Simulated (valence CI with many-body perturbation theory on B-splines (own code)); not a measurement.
# Am: the cost of one run

The numbers are computed with an in-house CI+MBPT code version 3 (configuration interaction of the valence electrons, many-body perturbation theory for a frozen closed Dirac-Fock core, no-pair Dirac Hamiltonian, B-spline basis), except any that are marked as measured or tabulated.

**1. The system**

- element: americium (Z = 95, A = 243)
- charge: +88
- frozen core: [He]
- start configuration of the valence electrons: 2s2 2p3
- nuclear rms radius: 5.9048 fm

**2. The calculation**

Settings of the run:

```ini
atom Am  Z=95  mass_number=243  rms_radius_fm=5.9048
core [He]
valence 2s2 2p3
avg = 1
basis = M
breit = 1
cap = 40000
capref = 1200
cscale = 1
de = 0.0
dress = 0
eps = 2e-08
h = 0.27
hh = 1
l2 = 3
lcore = 6
maxit = 60
n2 = 5
natural = 1
nlev = 45
nno = [5, 5, 5, 4, 2, 1]
nroot = 26
nsp = [4, 4, 3, 2, 1, 0]
pt2 = 1
qed = 1
rpa = 1
s1 = 1
s2 = 1
s3 = 1
screen = 1
tol = 2e-05
```

Launch:

```console
$ python run_cv.py task.json out
```

task.json holds these settings.

What time and memory should one allow on 1 thread of Intel Xeon 6975P-C (Granite Rapids), shared host?

About 2.3 min, with a peak of 1.2 GiB.
